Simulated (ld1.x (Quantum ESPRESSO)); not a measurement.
**Nd: generating and testing a PAW potential**

Aim: build the potential from the settings below, then test how well it stands in for the atom: other configurations, scattering, ghost states and the plane-wave cutoff that it needs.

Method: ld1.x (Quantum ESPRESSO) 7.5, PBEsol, scalar-relativistic.

## Step 1: Settings

Typed settings, in words:

* element: neodymium (Nd, Z = 60)
* type: PAW
* frozen core: [Kr]
* valence charge: 24
* reference configuration: 4d10 4f3.5 5s2 5p6 5d0.5 6s2 6p0
* partial waves: 5s (bound): rcut 2.00, rcutus 2.45 bohr; 6s (bound): rcut 2.00, rcutus 2.45 bohr; 5p (bound): rcut 2.25, rcutus 2.35 bohr; 6p (bound, empty): rcut 2.25, rcutus 2.35 bohr; 4d (bound): rcut 0.95, rcutus 1.00 bohr; 5d (bound): rcut 0.95, rcutus 1.00 bohr; 4f (bound): rcut 1.25, rcutus 1.45 bohr; 4f channel at 0.15 Ry: rcut 1.25, rcutus 1.45 bohr
* local potential: all-electron potential smoothed inside 2.15 bohr (lloc = -2)
* core correction: not asked for
* augmentation charge: BESSEL, radius 1.00 bohr

An earlier all-electron run gives the scale for the radii.

All-electron outer shells of the reference configuration (PBEsol, scalar-relativistic, ld1.x):

```json
{"shell": "4s", "level (eV)": "-305.74", "outermost node (bohr)": "0.31", "outermost maximum (bohr)": "0.57"}
{"shell": "4p", "level (eV)": "-228.87", "outermost node (bohr)": "0.32", "outermost maximum (bohr)": "0.59"}
{"shell": "4d", "level (eV)": "-119.61", "outermost node (bohr)": "0.29", "outermost maximum (bohr)": "0.62"}
{"shell": "5s", "level (eV)": "-42.07", "outermost node (bohr)": "0.72", "outermost maximum (bohr)": "1.31"}
{"shell": "5p", "level (eV)": "-23.37", "outermost node (bohr)": "0.77", "outermost maximum (bohr)": "1.48"}
{"shell": "4f", "level (eV)": "-4.20", "outermost node (bohr)": "–", "outermost maximum (bohr)": "0.66"}
{"shell": "6s", "level (eV)": "-3.72", "outermost node (bohr)": "1.75", "outermost maximum (bohr)": "3.69"}
{"shell": "5d", "level (eV)": "-2.43", "outermost node (bohr)": "0.88", "outermost maximum (bohr)": "2.16"}
{"shell": "6p", "level (eV)": "-1.28", "outermost node (bohr)": "2.10", "outermost maximum (bohr)": "4.86"}
```

## Step 2: Generating the potential

Nd.in

```
 &input
   title='Nd', zed=60., rel=1, dft='PBESOL', iswitch=3,
   config='[Xe] 4f3.5 5d0.5 6s2 6p0',
   nld=4, rlderiv=2.65, eminld=-11.0, emaxld=5.0, deld=0.04
 /
 &inputp
   pseudotype=3, lpaw=.true., tm=.true., lloc=-2, rcloc=2.15,
   nlcc=.false.,
   which_augfun='BESSEL', rmatch_augfun=1.00,
   file_pseudopw='Nd.UPF', file_wfcaegen='ae.wfc', file_wfcncgen='nc.wfc', file_beta='beta', file_chi='chi', file_wfcusgen='us.wfc'
 /
8
5S  1  0   2.00   0.00  2.00  2.45  0.0
6S  2  0   2.00   0.00  2.00  2.45  0.0
5P  2  1   6.00   0.00  2.25  2.35  0.0
6P  3  1   0.00   0.00  2.25  2.35  0.0
4D  3  2  10.00   0.00  0.95  1.00  0.0
5D  4  2   0.50   0.00  0.95  1.00  0.0
4F  4  3   3.50   0.00  1.25  1.45  0.0
4F  4  3   0.00   0.15  1.25  1.45  0.0
 &test
   configts(1)='4d10 4f3.5 5s2 5p6 5d0.5 6s2 6p0'
 /
```

Command:

```bash
$ ld1.x < Nd.in > Nd.out
```

What the program wrote to Nd.out (without the banner and most projector matrices):

```text
     Program LD1 v.7.5
     --------------------------- All-electron run ----------------------------

     Nd
     scalar relativistic calculation

     atomic number is 60.00
     dft =PBESOL   lsd =0 sic =0 latt =0  beta=0.20 tr2=1.0E-14
     Exchange-correlation= PBESOL
                           (   1   4  10   8   0   0   0)
     mesh =1257 r(mesh) = 100.04854 a.u. xmin = -7.00 dx = 0.01250
     1 Ry =  13.60569312 eV, c = 137.03599908

     n l     nl                  e(Ry)          e(Ha)          e(eV)
     1 0     1S 1( 2.00)     -3188.9127     -1594.4564    -43387.3679
     2 0     2S 1( 2.00)      -515.9979      -257.9989     -7020.5087
     2 1     2P 1( 6.00)      -461.3432      -230.6716     -6276.8944
     3 0     3S 1( 2.00)      -112.1360       -56.0680     -1525.6884
     3 1     3P 1( 6.00)       -94.9026       -47.4513     -1291.2150
     4 0     4S 1( 2.00)       -22.4717       -11.2359      -305.7436
     4 1     4P 1( 6.00)       -16.8218        -8.4109      -228.8722
     3 2     3D 1(10.00)       -70.9830       -35.4915      -965.7725
     5 0     5S 1( 2.00)        -3.0920        -1.5460       -42.0684
     5 1     5P 1( 6.00)        -1.7174        -0.8587       -23.3667
     4 2     4D 1(10.00)        -8.7911        -4.3955      -119.6089
     4 3     4F 1( 3.50)        -0.3084        -0.1542        -4.1962
     5 2     5D 1( 0.50)        -0.1786        -0.0893        -2.4299
     6 0     6S 1( 2.00)        -0.2736        -0.1368        -3.7222
     6 1     6P 1( 0.00)        -0.0943        -0.0471        -1.2825

     final scf error:  6.5E-15 reached in  31 iterations

     Etot =  -19240.910684 Ry,   -9620.455342 Ha, -261785.926167 eV

     Ekin =   20478.164502 Ry,   10239.082251 Ha,  278619.621930 eV
     Encl =  -46727.673270 Ry,  -23363.836635 Ha, -635762.382865 eV
     Eh   =    7445.475821 Ry,    3722.737911 Ha,  101300.859177 eV
     Exc  =    -436.877736 Ry,    -218.438868 Ha,   -5944.024409 eV

     normalization and overlap integrals

     s(1S/1S) =  1.000000  <r> =   0.0236  <r2> =    0.0008  r(max) =   0.0151
     s(2S/2S) =  1.000000  <r> =   0.1010  <r2> =    0.0120  r(max) =   0.0857
     s(2P/2P) =  1.000000  <r> =   0.0888  <r2> =    0.0096  r(max) =   0.0693
     s(3S/3S) =  1.000000  <r> =   0.2665  <r2> =    0.0811  r(max) =   0.2449
     s(3P/3P) =  1.000000  <r> =   0.2646  <r2> =    0.0811  r(max) =   0.2389
     s(4S/4S) =  1.000000  <r> =   0.6070  <r2> =    0.4158  r(max) =   0.5659
     s(4P/4P) =  1.000000  <r> =   0.6426  <r2> =    0.4696  r(max) =   0.5875
     s(3D/3D) =  1.000000  <r> =   0.2418  <r2> =    0.0688  r(max) =   0.1956
     s(5S/5S) =  1.000000  <r> =   1.4604  <r2> =    2.3986  r(max) =   1.3076
     s(5P/5P) =  1.000000  <r> =   1.7069  <r2> =    3.3104  r(max) =   1.4816
     s(4D/4D) =  1.000000  <r> =   0.7055  <r2> =    0.5776  r(max) =   0.6176
     s(4F/4F) =  1.000000  <r> =   1.0530  <r2> =    1.5122  r(max) =   0.6575
     s(5D/5D) =  1.000000  <r> =   3.0747  <r2> =   11.6265  r(max) =   2.1558
     s(6S/6S) =  1.000000  <r> =   4.2984  <r2> =   20.9347  r(max) =   3.6901
     s(6P/6P) =  1.000000  <r> =   5.8942  <r2> =   39.9224  r(max) =   4.8581

     ------------------------ End of All-electron run ------------------------

     --------------------- Generating PAW atomic setup --------------------

      Generating local potential from pseudized AE potential:
      Matching radius rcloc =   2.1500
      Enforcing V''(0)=0 (lloc=-2)

      Local pseudo, rcloc= 2.129 Estimated cut-off energy=     6.99 Ry

      Computing core charge for PAW:

       r > 0.42 : true rho core
       r < 0.42 : rho core = a sin(br)/r    a=  76.88  b=   5.58

      Integrated core pseudo-charge :  13.93
      Wfc-us  5S rcutus= 2.474  Estimated cut-off energy=     9.16 Ry
      Wfc-us  6S rcutus= 2.474  Estimated cut-off energy=    18.56 Ry
      Wfc-us  5P rcutus= 2.353  Estimated cut-off energy=    15.07 Ry
      Wfc-us  6P rcutus= 2.353  Estimated cut-off energy=    25.98 Ry
      Wfc-us  4D rcutus= 1.006  Estimated cut-off energy=   118.47 Ry
      Wfc-us  5D rcutus= 1.006  Estimated cut-off energy=   199.31 Ry
      Wfc-us  4F rcutus= 1.463  Estimated cut-off energy=    73.85 Ry
      Wfc-us  4F rcutus= 1.463  Estimated cut-off energy=    78.78 Ry

     Required augmentation: BESSEL   radius:    1.000000
     Suggested rho cutoff for augmentation: 152.86 Ry

     Estimated PAW energy = -900.983810 Ryd

     The PAW screened D coefficients
     1.80200     1.35652     0.00000     0.00000     0.00000     0.00000
     0.00000     0.00000
     1.35652     0.58624     0.00000     0.00000     0.00000     0.00000
     0.00000     0.00000
     0.00000     0.00000     0.00681     0.06076     0.00000     0.00000
     0.00000     0.00000
     0.00000     0.00000     0.06076    -0.00043     0.00000     0.00000
     0.00000     0.00000
     0.00000     0.00000     0.00000     0.00000   -20.62466    -4.29748
     0.00000     0.00000
     0.00000     0.00000     0.00000     0.00000    -4.29748    -1.91927
     0.00000     0.00000
     0.00000     0.00000     0.00000     0.00000     0.00000     0.00000
    -3.87231    -2.05044
     0.00000     0.00000     0.00000     0.00000     0.00000     0.00000
    -2.05044    -1.08599

     The PAW descreened D coefficients (US)
    -3.61876    -2.99863     0.00000     0.00000     0.00000     0.00000
     0.00000     0.00000
    -2.99863    -1.94113     0.00000     0.00000     0.00000     0.00000
     0.00000     0.00000
     0.00000     0.00000    -2.25968    -1.12271     0.00000     0.00000
     0.00000     0.00000
     0.00000     0.00000    -1.12271    -0.47188     0.00000     0.00000
     0.00000     0.00000
     0.00000     0.00000     0.00000     0.00000   -20.28755    -4.47997
     0.00000     0.00000
     0.00000     0.00000     0.00000     0.00000    -4.47997    -2.03976
     0.00000     0.00000
     0.00000     0.00000     0.00000     0.00000     0.00000     0.00000
    -0.80790    -0.25492
     0.00000     0.00000     0.00000     0.00000     0.00000     0.00000
    -0.25492    -0.03506

     ------------------- End of pseudopotential generation -------------------

     [... the all-electron block is printed once more ...]


     Computing logarithmic derivative in   2.64964
     Computing logarithmic derivative in   2.64964
     Computing the partial wave expansion
     R is outside the sphere for l=    0 j= 0.00
     R is outside the sphere for l=    0 j= 0.00
     R is outside the sphere for l=    1 j= 0.00
     R is outside the sphere for l=    1 j= 0.00
     R is outside the sphere for l=    2 j= 0.00
     R is outside the sphere for l=    2 j= 0.00
     R is outside the sphere for l=    3 j= 0.00
     R is outside the sphere for l=    3 j= 0.00

     ---------------------- Testing the pseudopotential ----------------------

     Nd
     scalar relativistic calculation

     atomic number is 60.00   valence charge is 24.00
     dft = SLA  PW   PSX  PSC   lsd =0 sic =0 latt =0  beta=0.20 tr2=1.0E-14
     mesh =1257 r(mesh) = 100.04854 xmin = -7.00 dx = 0.01250

     n l     nl             e AE (Ry)        e PS (Ry)    De AE-PS (Ry)
     3 2     4D   1(10.00)       -8.79109       -8.79093       -0.00016
     4 3     4F   1( 3.50)       -0.30842       -0.30827       -0.00014
     1 0     5S   1( 2.00)       -3.09197       -3.09194       -0.00004
     2 1     5P   1( 6.00)       -1.71742       -1.71738       -0.00004
     4 2     5D   1( 0.50)       -0.17860       -0.17857       -0.00003
     2 0     6S   1( 2.00)       -0.27358       -0.27358        0.00000
     3 1     6P   1( 0.00)       -0.09426       -0.09426       -0.00001

     eps = 9.4E-15  iter = 14

     Etot =  -19240.910684 Ry,   -9620.455342 Ha, -261785.926167 eV
     Etotps =  -900.983793 Ry,    -450.491897 Ha,  -12258.509002 eV

     Ekin =     785.324052 Ry,     392.662026 Ha,   10684.878049 eV
     Encl =   -1675.236342 Ry,    -837.618171 Ha,  -22792.751584 eV
     Ehrt =     425.806440 Ry,     212.903220 Ha,    5793.391750 eV
     Ecxc =    -436.877942 Ry,    -218.438971 Ha,   -5944.027217 eV

     ---------------------- End of pseudopotential test ----------------------
```

Run time: 1.9 s. Hardware: 1 thread of Neoverse-V2, shared host. (Generation and the later configuration tests together.)

Partial waves on a coarse radial grid (AE all-electron, PS pseudo):

| r (bohr) | 5d AE | 5d PS | 6p AE | 6p PS |
| --- | --- | --- | --- | --- |
| 0.123 | 0.1534 | -0.0191 | -0.0289 | -0.0082 |
| 0.245 | 0.0683 | -0.1196 | -0.0521 | -0.0314 |
| 0.368 | -0.1420 | -0.2720 | 0.0602 | -0.0669 |
| 0.490 | -0.2486 | -0.3593 | 0.1114 | -0.1096 |
| 0.613 | -0.2331 | -0.3131 | 0.0818 | -0.1549 |
| 0.735 | -0.1425 | -0.1745 | 0.0120 | -0.1965 |
| 0.858 | -0.0194 | -0.0232 | -0.0636 | -0.2302 |
| 0.980 | 0.1065 | 0.1065 | -0.1253 | -0.2521 |
| 1.103 | 0.2232 | 0.2232 | -0.1671 | -0.2606 |
| 1.225 | 0.3228 | 0.3228 | -0.1879 | -0.2553 |
| 1.348 | 0.4050 | 0.4050 | -0.1906 | -0.2374 |
| 1.470 | 0.4693 | 0.4693 | -0.1786 | -0.2094 |
| 1.593 | 0.5182 | 0.5182 | -0.1551 | -0.1738 |
| 1.715 | 0.5532 | 0.5532 | -0.1239 | -0.1340 |
| 1.838 | 0.5769 | 0.5769 | -0.0871 | -0.0916 |
| 1.960 | 0.5909 | 0.5909 | -0.0475 | -0.0490 |
| 2.083 | 0.5975 | 0.5975 | -0.0062 | -0.0064 |
| 2.205 | 0.5979 | 0.5979 | 0.0351 | 0.0351 |
| 2.328 | 0.5936 | 0.5936 | 0.0759 | 0.0759 |
| 2.450 | 0.5857 | 0.5857 | 0.1150 | 0.1150 |
| 2.573 | 0.5750 | 0.5750 | 0.1527 | 0.1527 |
| 2.695 | 0.5625 | 0.5625 | 0.1879 | 0.1879 |
| 2.818 | 0.5486 | 0.5486 | 0.2212 | 0.2212 |
| 2.940 | 0.5338 | 0.5338 | 0.2519 | 0.2519 |
| 3.063 | 0.5183 | 0.5183 | 0.2806 | 0.2806 |
| 3.185 | 0.5026 | 0.5026 | 0.3067 | 0.3067 |

## Step 3: Transferability test

Nd.test.in

```
 &input
   title='Nd', zed=60., rel=1, dft='PBESOL', iswitch=2,
   config='[Xe] 4f3.5 5d0.5 6s2 6p0'
 /
 &test
   file_pseudo='Nd.UPF', nconf=8,
   configts(1)='4d10 4f3.5 5s2 5p6 5d0.5 6s2 6p0',
   configts(2)='4d10 4f4 5s2 5p6 5d0 6s2 6p0',
   configts(3)='4d10 4f4 5s2 5p6 5d0 6s1 6p0',
   configts(4)='4d10 4f4 5s2 5p6 5d0 6s0 6p0',
   configts(5)='4d10 4f5 5s2 5p6 5d0 6s0 6p0',
   configts(6)='4d10 4f4 5s2 5p6 5d0 6s0 6p2',
   configts(7)='4d10 4f3 5s2 5p6 5d1 6s2 6p0',
   configts(8)='4d10 4f4 5s2 5p6 5d1 6s1 6p0'
 /
```

Command:

```bash
$ ld1.x < Nd.test.in > Nd.test.out
```

Nd.test.out, the pseudopotential blocks, each with the warnings that came before it, shortened:

```text
     ---------------------- Testing the pseudopotential ----------------------

     Nd
     scalar relativistic calculation

     atomic number is 60.00   valence charge is 24.00
     dft =SLA  PW   PSX  PSC   lsd =0 sic =0 latt =0  beta=0.20 tr2=1.0E-14
     mesh =1257 r(mesh) = 100.04854 xmin = -7.00 dx = 0.01250

     n l     nl             e AE (Ry)        e PS (Ry)    De AE-PS (Ry)
     3 2     4D   1(10.00)       -8.79109       -8.79093       -0.00016
     4 3     4F   1( 3.50)       -0.30842       -0.30827       -0.00014
     1 0     5S   1( 2.00)       -3.09197       -3.09194       -0.00004
     2 1     5P   1( 6.00)       -1.71742       -1.71738       -0.00004
     4 2     5D   1( 0.50)       -0.17860       -0.17857       -0.00003
     2 0     6S   1( 2.00)       -0.27358       -0.27358        0.00000
     3 1     6P   1( 0.00)       -0.09426       -0.09426       -0.00001

     eps = 4.3E-15  iter = 19

     Etot =  -19240.910684 Ry,   -9620.455342 Ha, -261785.926167 eV
     Etotps =  -900.983791 Ry,    -450.491896 Ha,  -12258.508974 eV

     Ekin =     785.324055 Ry,     392.662028 Ha,   10684.878098 eV
     Encl =   -1675.236345 Ry,    -837.618172 Ha,  -22792.751616 eV
     Ehrt =     425.806441 Ry,     212.903220 Ha,    5793.391762 eV
     Ecxc =    -436.877943 Ry,    -218.438971 Ha,   -5944.027218 eV

     ---------------------- End of pseudopotential test ----------------------

     BEWARE! Errors in PS-KS equations
     Warning: n=1, l=0 expected 0 nodes, found 2
     Warning: n=2, l=0 expected 1 nodes, found 2
     Warning: n=2, l=1 expected 0 nodes, found 2
     ---------------------- Testing the pseudopotential ----------------------

     Nd
     [...]
     n l     nl             e AE (Ry)        e PS (Ry)    De AE-PS (Ry)
     3 2     4D   1(10.00)       -8.56773       -8.50208       -0.06565  !
     4 3     4F   1( 4.00)       -0.13127       -0.10606       -0.02522  !
     1 0     5S   1( 2.00)       -2.97586       -2.96054       -0.01531  !
     2 1     5P   1( 6.00)       -1.62408       -1.61163       -0.01246  !
     4 2     5D   1( 0.00)       -0.14202       -0.14202        0.00000
     2 0     6S   1( 2.00)       -0.25871       -0.25559       -0.00312
     3 1     6P   1( 0.00)       -0.08940       -0.08940        0.00000

     eps = 2.5E-15  iter = 23

     Etot =  -19240.940559 Ry,   -9620.470279 Ha, -261786.332642 eV
     Etotps =  -478.241177 Ry,    -239.120588 Ha,   -6506.802693 eV
     dEtot_ae =      -0.029875 Ry
     dEtot_ps =     422.742614 Ry,   Delta E=    -422.772490 Ry

     [...]
     ---------------------- End of pseudopotential test ----------------------
```

7 tests gave no usable energy difference (4d10 4f4 5s2 5p6 5d0 6s2 6p0; 4d10 4f4 5s2 5p6 5d0 6s1 6p0; 4d10 4f4 5s2 5p6 5d0 6s0 6p0; 4d10 4f5 5s2 5p6 5d0 6s0 6p0; others); the test run stopped with "negative rho".

## Step 4: Scattering by logarithmic derivatives

Taken from the files of the generation run. The phase is arctan(r·u′/u) with u = r·R, unwrapped, with energies in Ry. A pole is an energy at which the radial function vanishes at the test radius. The pseudo phase is shifted by a multiple of π to meet the all-electron one at the reference energy. Levels narrower than the energy grid can be missing from the poles. The last column is the largest difference on the grid between −1 and +1 Ry.

| channel | radius (bohr) | reference (Ry) | poles AE | poles PS | window around the reference with phases within 0.05 rad (Ry) | largest difference near zero (rad) |
| --- | --- | --- | --- | --- | --- | --- |
| s | 2.65 | -0.27 | -2.89, 4.49 | -2.89, 3.20 | below 1.0 | 0.048 |
| p | 2.65 | -0.09 | -1.27 | -1.27, 4.10 | below 1.5 | 0.007 |
| d | 2.65 | -0.18 | -8.78, 1.18 | -8.78, 1.19 | below 3.6 | 0.001 |
| f | 2.65 | -0.31 | -0.22, 4.33 | -0.22, 4.44 | the whole range | 0.000 |

Phases (rad) along the scan:

| E (Ry) | s AE | s PS | f AE | f PS |
| --- | --- | --- | --- | --- |
| -11.00 | 1.449 | 1.449 | 1.460 | 1.460 |
| -10.52 | 1.446 | 1.446 | 1.458 | 1.458 |
| -10.04 | 1.442 | 1.442 | 1.455 | 1.455 |
| -9.56 | 1.438 | 1.438 | 1.452 | 1.452 |
| -9.08 | 1.434 | 1.434 | 1.450 | 1.450 |
| -8.60 | 1.429 | 1.429 | 1.446 | 1.446 |
| -8.12 | 1.424 | 1.424 | 1.443 | 1.443 |
| -7.64 | 1.418 | 1.418 | 1.439 | 1.439 |
| -7.16 | 1.411 | 1.411 | 1.435 | 1.435 |
| -6.68 | 1.403 | 1.403 | 1.431 | 1.431 |
| -6.20 | 1.394 | 1.394 | 1.426 | 1.426 |
| -5.72 | 1.382 | 1.382 | 1.421 | 1.421 |
| -5.24 | 1.367 | 1.367 | 1.415 | 1.415 |
| -4.76 | 1.346 | 1.346 | 1.408 | 1.408 |
| -4.28 | 1.311 | 1.311 | 1.400 | 1.400 |
| -3.80 | 1.231 | 1.231 | 1.391 | 1.391 |
| -3.32 | 0.480 | 0.479 | 1.380 | 1.380 |
| -2.84 | -1.599 | -1.599 | 1.367 | 1.367 |
| -2.36 | -1.724 | -1.724 | 1.351 | 1.351 |
| -1.88 | -1.783 | -1.784 | 1.329 | 1.329 |
| -1.40 | -1.837 | -1.838 | 1.297 | 1.297 |
| -0.92 | -1.904 | -1.905 | 1.237 | 1.237 |
| -0.44 | -2.005 | -2.005 | 0.801 | 0.801 |
| 0.04 | -2.191 | -2.192 | -1.802 | -1.802 |
| 0.52 | -2.622 | -2.632 | -1.940 | -1.940 |
| 1.00 | -3.505 | -3.552 | -2.106 | -2.106 |
| 1.48 | -4.132 | -4.184 | -2.477 | -2.475 |
| 1.96 | -4.389 | -4.439 | -3.422 | -3.411 |
| 2.44 | -4.514 | -4.572 | -4.181 | -4.172 |
| 2.92 | -4.588 | -4.663 | -4.456 | -4.449 |
| 3.40 | -4.638 | -4.750 | -4.584 | -4.577 |
| 3.88 | -4.675 | -4.878 | -4.660 | -4.652 |
| 4.36 | -4.705 | -5.291 | -4.715 | -4.705 |
| 4.84 | -4.731 | -7.129 | -4.762 | -4.748 |

## Step 5: Plane-wave convergence, by spherical Bessel functions

This step uses the generator's waves and projectors in a separate script. Basis: spherical Bessel functions vanishing at 20 bohr, q² up to the cutoff; potential fixed at the reference.

All-electron valence levels (Ry): 5s -3.0920, 6s -0.2736, 5p -1.7174, 6p -0.0943, 4d -8.7911, 5d -0.1786, 4f -0.3084. The lowest levels of each channel (Ry) by cutoff; the last column sums, over occupied levels, occupation times the distance from the level at 400 Ry. A positive value at high cutoff is not a bound level.

| cutoff (Ry) | s #1 | s #2 | p #1 | p #2 | d #1 | d #2 | f #1 | Σ f·Δε (mRy) |
| --- | --- | --- | --- | --- | --- | --- | --- | --- |
| 8 | -3.0900 | -0.2606 | -1.6776 | -0.0847 | -0.6456 | 0.0302 | 0.0926 | 83231.7 |
| 25 | -3.0920 | -0.2735 | -1.7174 | -0.0942 | -4.7312 | -0.0102 | 0.0925 | 42087.6 |
| 50 | -3.0920 | -0.2736 | -1.7174 | -0.0942 | -8.0052 | -0.0468 | -0.2828 | 8015.1 |
| 100 | -3.0920 | -0.2736 | -1.7174 | -0.0942 | -8.7818 | -0.1302 | -0.3083 | 118.1 |
| 180 | -3.0920 | -0.2736 | -1.7174 | -0.0942 | -8.7907 | -0.1782 | -0.3084 | 4.5 |
| 300 | -3.0920 | -0.2736 | -1.7174 | -0.0942 | -8.7911 | -0.1786 | -0.3085 | 0.4 |
| 400 | -3.0920 | -0.2736 | -1.7174 | -0.0942 | -8.7911 | -0.1786 | -0.3085 | 0.0 |

The sum stays within 10 mRy from 180 Ry and within 1 mRy from 300 Ry. The sum leaves out empty levels, which can need more. Ghost test: no level below the all-electron spectrum of its channel (s, p, d, f tested).

## Step 6: Results

```
                                                quantity                        value
               cutoffs for 10 and 1 mRy, occupied levels            180 Ry and 300 Ry
                                            bound ghosts                   none found
                                     configuration tests  no usable energy difference
largest phase difference near zero energy, channels read                    0.048 rad
         lowest eigenvalue of the overlap (Bessel basis)                    0.021 (s)
```

It counts as very hard, with 180 Ry needed at the looser tolerance. It is free of bound ghosts as far as tested. Of the channels read, s scatters worst near zero energy, by up to 0.05 rad.
